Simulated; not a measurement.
# Al2SiCl2: properties of a relaxed candidate

Aim: for this structure of Al2SiCl2, compute bands, density of states and charges.

Program: an electronic-structure code. Level of theory: DFT PBE, scalar-relativistic, plane waves, PAW. These are calculated values, not measurements.

2 further runs of the same task are left out: 1 that didn't finish, 1 set aside as unsound or not needed.

### 1 The starting structure

The structure is tetragonal, space group I4/mmm (No. 139). Conventional cell: a = 4.095 Å, b = 4.095 Å, c = 11.868 Å, α = 90.00°, β = 90.00°, γ = 90.00°. Around Al (site symmetry 4mm) lie 1 Al at 2.59 Å and 4 Cl at 2.64 Å and 4 Si at 3.17 Å. Si (site symmetry 4/mmm) has 8 Al at 3.17 Å as nearest neighbours. Cl (site symmetry -4m2) has 4 Al at 2.64 Å as nearest neighbours.

Structure file:

```
CELL_PARAMETERS angstrom
-2.04726 2.04726 5.93389
2.04726 -2.04726 5.93389
2.04726 2.04726 -5.93389
ATOMIC_POSITIONS crystal
Al 0.39087 0.39087 0.00000
Al 0.60913 0.60913 0.00000
Si 0.00000 0.00000 0.00000
Cl 0.75000 0.25000 0.50000
Cl 0.25000 0.75000 0.50000
```

It is the end of an earlier relaxation with the same method, from a database cell with other species swapped in; it is a trial structure. At a tolerance of 0.05 Å it has space group I4/mmm (No. 139); it has 19.90 Å³/atom, an uncorrected energy of +0.17 eV/atom over the elements.

### 2 Bands, states and charges

Contents of input.yaml:

```yaml
crystal:
  lattice:
    - [-2.047260266, 2.047260266, 5.9338876556]
    - [2.047260266, -2.047260266, 5.9338876556]
    - [2.047260266, 2.047260266, -5.9338876556]
  atoms:
    - { symbol: Al, position: [0.3908740821, 0.3908740821, 0.0] }
    - { symbol: Al, position: [0.6091259179, 0.6091259179, 0.0] }
    - { symbol: Si, position: [0.0, 0.0, 0.0] }
    - { symbol: Cl, position: [0.75, 0.25, 0.5] }
    - { symbol: Cl, position: [0.25, 0.75, 0.5] }
basis:
  ecutwfc: 420
kpoints:
  mp_grid: { grid: [14, 14, 14] }
  band_path:
    path:
      - [[0.0, 0.0, 0.0], [0.0, 0.0, 0.5], [0.25, 0.25, 0.25], [0.0, 0.5, 0.0], [0.0, 0.0, 0.0], [0.5, 0.5, -0.5], [0.27975826, 0.72024174, -0.27975826]]
      - [[-0.27975826, 0.27975826, 0.27975826], [0.0, 0.0, 0.0]]
      - [[0.0, 0.0, 0.5], [-0.05951651, 0.05951651, 0.5]]
      - [[0.5, 0.5, -0.05951651], [0.5, 0.5, -0.5]]
    npoints: 14
hamiltonian:
  xc: pbe
scf:
  occupations: { method: gaussian, width: 0.1 }
  n_extra_bands: 12
output:
  forces: true
  stress: true
  eigenvalues: true
  populations: true
  dos: { projected: true, de: 0.02, nscf_kmesh: { grid: [17, 17, 17] } }
  bader: true
  write_density: true
  write_potential: true
  elf: true
  volumetric_format: npy
```

Started as:

```
dft run input.yaml --threads 1 --pin off --max-ram 2048MiB --backend cpu --events-out ev --progress --plain --runs-dir out
```

Output:

```text
Warning: RAYON_NUM_THREADS=1 ignored (pool sized by the plan → 1); use --threads N
scf.n_extra_bands = 12 over 12 filled bands (N_el = 24.0): the run solves 24 bands
Engine: dft, x86_64-unknown-linux-gnu
Pseudopotentials: kind: paw
Pseudopotential: Al, paw, valence charge 3, recommended cutoff 420 eV (normal), Al.paw
Pseudopotential: Si, paw, valence charge 4, recommended cutoff 420 eV (normal), Si.paw
Pseudopotential: Cl, paw, valence charge 7, recommended cutoff 420 eV (normal), Cl.paw
Functional definition: PBE
  parameter kappa = 0.804
  parameter beta = 0.06672455060314922
  exchange = pbe_x(kappa = kappa, mu = beta*pi^2/3)
  correlation = pbe_c(beta = beta)
Crystal: 5 atoms, lattice volume = 99.482 Å³
Basis set: ecut = 420 eV, 1935 PW (Γ), exchange–correlation on 90×90×90 points (8 copies of the dense FFT grid, shifted against one another)
Bands: 24, of which v1, the nominal top of the filled ones, is band 12 counted from 1 (11 counted from 0)
Symmetry: 16 space group operations
Space group: I4/mmm (ITA 139), of the structure as read, at distance tolerance 4.6e-5 Å
k-points: 244 of 2744
Non-local potential: Al, projectors of the file, l = 0: 2, l = 1: 2, l = 2: 1
Non-local potential: Si, projectors of the file, l = 0: 2, l = 1: 2, l = 2: 2
Non-local potential: Cl, projectors of the file, l = 0: 2, l = 1: 2, l = 2: 2
PAW form: soft (Blöchl's): semilocal exchange-correlation on the pseudo side does not see the compensation charge
PAW one-centre angular grid: Al, 110 points (default); XC on 64 Gauss nodes
PAW one-centre angular grid: Si, 110 points (default); XC on 64 Gauss nodes
PAW one-centre angular grid: Cl, 110 points (default); XC on 64 Gauss nodes
Initial density: superposition of atomic densities (neutral atoms: chi_scale 0, normalization atom), corrected by the library's trained network
Initial wavefunctions: pseudopotential atomic-orbital guess
Functional: x = pbe(κ = 0.804, μ = 0.2195149727645171), c = pbe(β = 0.06672455060314922)
SCF iter   1: F=—  HF=-3868.893457 eV  |F-HF|=—  |Δ(HF+E_count)|=         —  Δρ=4.41e-3  dr2=7.62e-2  ethr=1.77e-3  ⟨swp⟩=6.2  Hψ=32074  notcnv=0  defer=410
preconditioner: auto → Kerker (q_TF=auto, 2.153 Å⁻¹)  [metal: Δε(μ)=0.020 eV  Ē_g=11.561 eV  σ=0.100 eV  W_gap=0.11  n_scr=12 (ndim 8)  ℏωp=18.2 eV  f_vac=0.000  D(μ)=2.61/eV (n_scr^D=16)]
SCF iter   2: F=—  HF=-3868.880591 eV  |F-HF|=—  |Δ(HF+E_count)|=   1.29e-2  Δρ=2.11e-3  dr2=2.26e-2  ethr=3.18e-4  ⟨swp⟩=1.0  Hψ=7811  notcnv=0  defer=495
SCF iter   3: F=—  HF=-3868.875869 eV  |F-HF|=—  |Δ(HF+E_count)|=   4.72e-3  Δρ=8.33e-4  dr2=2.61e-3  ethr=9.40e-5  ⟨swp⟩=1.7  Hψ=5175  notcnv=0  defer=495
SCF iter   4: F=—  HF=-3868.875188 eV  |F-HF|=—  |Δ(HF+E_count)|=   6.82e-4  Δρ=2.32e-4  dr2=1.12e-4  ethr=1.09e-5  ⟨swp⟩=2.9  Hψ=7592  notcnv=0  defer=495
SCF iter   5: F=—  HF=-3868.875175 eV  |F-HF|=—  |Δ(HF+E_count)|=   1.28e-5  Δρ=8.44e-5  dr2=8.76e-6  ethr=4.67e-7  ⟨swp⟩=2.6  Hψ=6992  notcnv=0  defer=495
SCF iter   6: F=—  HF=-3868.875187 eV  |F-HF|=—  |Δ(HF+E_count)|=   1.19e-5  Δρ=1.65e-5  dr2=4.19e-7  ethr=3.65e-8  ⟨swp⟩=2.8  Hψ=8064  notcnv=0  defer=509
SCF iter   7: F=-3868.875187 eV  HF=-3868.875187 eV  |F-HF|=8.50e-9  |Δ(HF+E_count)|=   2.14e-7  Δρ=4.23e-6  dr2=2.45e-8  ethr=4.17e-10  ⟨swp⟩=13.7  Hψ=43899  notcnv=0
SCF 1 converged in 7 iterations: F = -3868.875187 eV  dr2 = 2.45e-8
NSCF: frozen V_eff on 130 k-points
NSCF: frozen V_eff on 405 k-points
SCF converged after 7 iterations
Free energy (F): -3868.875187 eV
Harris-Foulkes:  -3868.875187 eV  (|F-HF|=8.50e-9)
Internal energy: -3868.861815 eV  (E = F + TS)
E sigma→0 (E₀):  -3868.868501 eV
Entropy (-TS):   -0.013372 eV (-2.674 meV/atom)
Fermi energy:    6.590566 eV
--- Per-component energies (eV) ---
  E_band       = -0.651661
  E_kinetic    = 402.714462
  E_local      = -587.137723  (includes V_loc(G=0)·N_el)
  E_nonlocal   = 102.896096
  E_hartree    = 213.534871
  E_xc         = -345.938176
  E_vxc        = -344.919742  (∫ρ·V_xc dr)
  E_paw        = -2763.694204  (= ΣΔE_a)
  E_vpaw       = -1.276199  (= ΣTr[D̂ρ^β])
  E_aug_tail   = 0.000187  (compensation charges beyond the density's cutoff)
  E_ewald      = -891.237328
  E_smearing   = -0.013372  (= −TS)
  E_closure    = -0.000000  (closes the sum)
  Σ components = -3868.875187   (vs F -3868.875187, Δ=0.00e0)
--- Forces (eV/Å), atoms counted from 1 ---
  atom   1  Al    -0.00000000     0.00000000    -0.00066865
  atom   2  Al    -0.00000000     0.00000000     0.00066865
  atom   3  Si     0.00000000     0.00000000     0.00000000
  atom   4  Cl     0.00000000    -0.00000000     0.00000000
  atom   5  Cl     0.00000000    -0.00000000     0.00000000
  max |Σ_I F_I| component: 2.95e-17 eV/Å
--- Stress (GPa, compression-positive) ---
       -0.001263       0.000000       0.000000
        0.000000      -0.001263      -0.000000
        0.000000       0.000000      -0.014638
  P = ⅓ Tr σ = -0.0057 GPa (-0.057 kbar)
--- Band table (eV; the first three rows and the last of 244) ---
  k-point 0: bands = ["-11.3360", "-8.9937", "-1.8401", "-1.2222", "-0.0357", "-0.0357", "2.2288", "3.8147", "3.8147", "4.5975", "5.8828", "5.8828", "6.6791", "7.0864", "8.7942", "11.2084", "11.8795", "11.8795", "11.9358", "11.9358", "12.7361", "12.8475", "13.0494", "14.0440"]
  k-point 1: bands = ["-11.2864", "-9.0604", "-1.7667", "-1.1733", "-0.1206", "0.1522", "2.1003", "3.3112", "3.8598", "4.1198", "5.8686", "6.5845", "6.7672", "7.1923", "9.0039", "11.2261", "11.3883", "11.5353", "11.5517", "12.1996", "12.8798", "12.9571", "13.4600", "14.2637"]
  k-point 2: bands = ["-11.1424", "-9.2380", "-1.5536", "-1.0645", "-0.2972", "0.6866", "1.7849", "2.2965", "3.3442", "3.9751", "5.7867", "6.8609", "7.5528", "7.8222", "9.3623", "10.1848", "10.8553", "11.0645", "11.5393", "12.6898", "12.8562", "13.1315", "13.3456", "14.6274"]
  k-point 243: bands = ["-11.3234", "-8.9951", "-2.9287", "-0.0669", "-0.0669", "1.0591", "2.2998", "3.7984", "3.8313", "3.8313", "4.6601", "6.4710", "6.4710", "8.2370", "8.9807", "9.2408", "9.2408", "10.1059", "11.7470", "12.9873", "12.9873", "13.1360", "13.8983", "14.7395"]
--- Löwdin populations: 5 sites ---
  site symbol       q [e]
     0     Al      2.7036
     1     Al      2.7036
     2     Si      4.1126
     3     Cl      7.1177
     4     Cl      7.1177
  spilling = 0.010206 (of n_electrons = 24.000000)
--- Bader charges: 5 sites ---
  site symbol  charge [e]  shift [e]
     0     Al      1.1004     0.0018
     1     Al      1.1004     0.0018
     2     Si     -0.3970     0.0000
     3     Cl     -0.9019     0.0018
     4     Cl     -0.9019     0.0018
  estimated error of the sums over rays = 5.3e-4 e
```

Wall time 63 s (1 thread of Intel Xeon 6975P-C (Granite Rapids), shared host); peak memory 0.94 GiB.

Site by site:

```
atom  Löwdin electrons  Bader charge (e)  Bader volume (Å³)
 Al1              2.70             +1.10               13.9
 Al2              2.70             +1.10               13.9
 Si3              4.11             -0.40               27.9
 Cl4              7.12             -0.90               21.9
 Cl5              7.12             -0.90               21.9
```

The Löwdin counts miss 0.25 of the 24 electrons, which the atomic orbitals do not span, so they are no charges.

bands.tsv at the labelled points (eV, zero at the Fermi level; the bands nearest the Fermi level):

```
point  band 9  band 10  band 11  band 12  band 13  band 14  band 15  band 16
    Γ   -2.78    -1.99    -0.71    -0.71     0.09     0.50     2.20     4.62
    X   -2.87    -1.97    -1.97    -1.59    -1.10     1.14     2.09     2.62
    P   -2.29    -2.29    -1.97    -1.97    -0.29    -0.13     3.22     3.22
    N   -4.77    -4.39    -0.01     0.18     1.02     2.06     2.26     3.08
    Γ   -2.78    -1.99    -0.71    -0.71     0.09     0.50     2.20     4.62
    M   -2.76    -2.76    -1.93    -0.12    -0.12     1.65     2.39     2.65
    S   -4.76    -4.25    -0.68     0.51     1.05     1.90     2.19     2.90
   S0   -4.76    -4.25    -0.68     0.51     1.05     1.90     2.19     2.90
    Γ   -2.78    -1.99    -0.71    -0.71     0.09     0.50     2.20     4.62
    X   -2.87    -1.97    -1.97    -1.59    -1.10     1.14     2.09     2.62
    R   -2.86    -2.15    -2.00    -1.49    -1.04     0.64     2.67     2.75
    G   -2.86    -2.15    -2.00    -1.49    -1.04     0.64     2.67     2.75
    M   -2.76    -2.76    -1.93    -0.12    -0.12     1.65     2.39     2.65
```

Counts of states by energy window (eV from the Fermi level), total and by projection:

```
from  to  total  Al 3s  Al 3p  Si 3s  Si 3p  Cl 3p
  -8  -7   2.32   0.32   0.35   0.37   0.07   1.16
  -7  -6   2.68   0.21   0.35   0.25   0.10   1.72
  -6  -5   3.19   0.10   0.37   0.38   0.10   2.18
  -5  -4   2.74   0.27   0.42   0.11   0.14   1.74
  -4  -3   1.93   0.16   0.24   0.13   0.12   1.23
  -3  -2   1.85   0.08   0.13   0.07   0.15   1.37
  -2  -1   1.36   0.16   0.27   0.02   0.60   0.23
  -1   0   2.47   0.45   0.45   0.04   1.14   0.27
   0   1   2.73   0.74   0.37   0.04   1.09   0.34
   1   2   1.22   0.29   0.21   0.04   0.52   0.08
   2   3   1.65   0.15   0.93   0.07   0.10   0.14
   3   4   3.17   0.17   1.84   0.08   0.28   0.27
   4   5   2.71   0.06   1.44   0.05   0.36   0.15
   5   6   2.52   0.07   1.04   0.03   0.40   0.10
```

Below -8 eV lie 5 or so more states.

Axes a, b and c in the maps are those of this run's conventional cell (a, b, c = 4.095, 4.095, 11.868 Å).

Density in a lattice plane of the grid's cell (edges 4.09 and 11.87 Å, at 0.000 of the third edge), which holds Al and Si and Cl.

Ten even steps from '0' (-0.08 e/Å³) to '9' (1.74 e/Å³):
```
22100012
11000001
00011100
00169610
00390930
11269621
01111111
01100011
11100011
11100011
11100011
01100011
01111111
11269621
00390930
00169610
00011100
11000001
22100012
01100011
```
Columns run along the first of these edges and rows up along the second, over one cell in 8 and 20 even steps from the bottom left corner. Atoms in the plane (fractional): Al at (0.00, 0.39), Al at (0.00, 0.61), Si at (0.00, 0.00), Cl at (0.50, 0.75), Cl at (0.50, 0.25).

ELF in the same plane.

Values, 12 rows by 6 columns:
```
0.82 0.72 0.22 0.08 0.22 0.72
0.04 0.06 0.51 0.74 0.51 0.06
0.03 0.35 0.86 0.25 0.86 0.35
0.10 0.48 0.64 0.74 0.64 0.48
0.10 0.44 0.31 0.08 0.31 0.44
0.81 0.65 0.25 0.10 0.25 0.65
0.10 0.44 0.31 0.08 0.31 0.44
0.10 0.48 0.64 0.74 0.64 0.48
0.03 0.35 0.86 0.25 0.86 0.35
0.04 0.06 0.51 0.74 0.51 0.06
0.82 0.72 0.22 0.08 0.22 0.72
0.76 0.68 0.50 0.10 0.50 0.68
```
Columns run along the first of these edges and rows up along the second, over one cell in 6 and 12 even steps from the bottom left corner. Atoms in the plane (fractional): Al at (0.00, 0.39), Al at (0.00, 0.61), Si at (0.00, 0.00), Cl at (0.50, 0.75), Cl at (0.50, 0.25).

Both are smooth fields of the valence electrons: close to the nuclei they are not physical.

Maxima of ELF outside the ion cores: 0.89 in the shell around Cl, 0.8 Å from Cl; 0.83 in the shell around Si, 1.0 Å from Si; 0.81 on the Al–Al line, 1.1 Å from Al.

### 3 A run with other settings

Contents of input.yaml:

```yaml
crystal:
  lattice:
    - [-1.43308219, 1.43308219, 4.15372136]
    - [1.43308219, -1.43308219, 4.15372136]
    - [1.43308219, 1.43308219, -4.15372136]
  atoms:
    - { symbol: Al, position: [0.3908740821, 0.3908740821, 0.0] }
    - { symbol: Al, position: [0.6091259179, 0.6091259179, 0.0] }
    - { symbol: Si, position: [0.0, 0.0, 0.0] }
    - { symbol: Cl, position: [0.75, 0.25, 0.5] }
    - { symbol: Cl, position: [0.25, 0.75, 0.5] }
basis:
  ecutwfc: 420
kpoints:
  mp_grid: { grid: [14, 14, 14] }
hamiltonian:
  xc: pbe
scf:
  occupations: { method: gaussian, width: 0.1 }
  max_iter: 100
output:
  forces: true
  eigenvalues: true
  stress: true
```

Started as:

```
dft run input.yaml --threads 1 --pin off --max-ram 2048MiB --backend cpu --events-out ev --progress --plain --runs-dir out
```

Output, shortened:

```text
Warning: RAYON_NUM_THREADS=1 ignored (pool sized by the plan → 1); use --threads N
[...]
[... 5 set-up lines as earlier in the session ...]
[...]
Crystal: 5 atoms, lattice volume = 34.122 Å³
Basis set: ecut = 420 eV, 681 PW (Γ), FFT grids on a1+a3, a2+a3, a3, exchange–correlation on 40×40×64 points (8 copies of the dense FFT grid, shifted against one another)
Bands: 17, of which v1, the nominal top of the filled ones, is band 12 counted from 1 (11 counted from 0)
[... 1 set-up line as earlier in the session ...]
Space group: I4/mmm (ITA 139), of the structure as read, at distance tolerance 3.2e-5 Å
k-points: 244 of 2744
[...]
SCF converged after 7 iterations
Free energy (F): -3830.550016 eV
[...]
E sigma→0 (E₀):  -3830.547091 eV
Entropy (-TS):   -0.005850 eV (-1.170 meV/atom)
Fermi energy:    24.895832 eV
[...]
--- Forces (eV/Å), atoms counted from 1 ---
  atom   1  Al    -0.00000000    -0.00000000     4.88999654
  atom   2  Al    -0.00000000    -0.00000000    -4.88999654
  atom   3  Si    -0.00000000    -0.00000000     0.00000000
  atom   4  Cl    -0.00000000    -0.00000000     0.00000000
  atom   5  Cl    -0.00000000    -0.00000000     0.00000000
[...]
--- Stress (GPa, compression-positive) ---
      459.922331       0.000000      -0.000000
        0.000000     459.922331       0.000000
        0.000000       0.000000     466.501657
  P = ⅓ Tr σ = 462.1154 GPa (4621.154 kbar)
--- Band table (eV; the first three rows and the last of 244) ---
  k-point 0: bands = ["-4.4937", "8.0167", "9.4931", "10.0487", "10.0487", "10.2239", "16.7994", "19.3017", "21.8172", "21.8172", "24.0564", "24.0564", "26.3955", "27.1594", "30.0294", "30.0322", "30.9510"]
[...]
```

It took 5.4 s on 1 thread of Intel Xeon 6975P-C (Granite Rapids), shared host; peak memory 0.45 GiB.

### 4 Can this result be trusted?

This run ends as converged. It gives a pressure of 462 GPa and a largest force of 4.9 eV/Å, far from the sound run.

The structure is squeezed far below its natural size. The shortest distance in the input is 1.81 Å, between atoms 1 (Al) and 2 (Al).

Remedy: restore the intended size.

```
    run     ending  energy change  pressure (GPa)  gap (eV)  force (eV/Å)  cycles   time
 step 2  converged              0             0.0      0.00          0.00       7   63 s
altered  converged  +7.67 eV/atom           462.1      0.00          4.89       7  5.4 s
```

Changing the structure moves the energy by +7.67 eV/atom, and the pressure goes from 0.0 to 462.1 GPa and the largest force goes from 0.00 to 4.89 eV/Å.

### 5 What came out

| quantity | value |
| --- | --- |
| gap | none (metal) |
| states at the Fermi level | 2.68 per eV per cell |
| Bader charges | Al +1.10, Si -0.40, Cl -0.90 e |

**Reading.** Bands cross the Fermi level: a metal at this level of theory. Of the projected weight within 0.25 eV of the Fermi level, the largest part is Si 3p (49 %) and Al 3s (21 %). Charge transfer between the atoms is strong (Bader charges up to 1.1 e). Spin polarisation is off in the runs that give these values; a magnetic solution could lie lower.
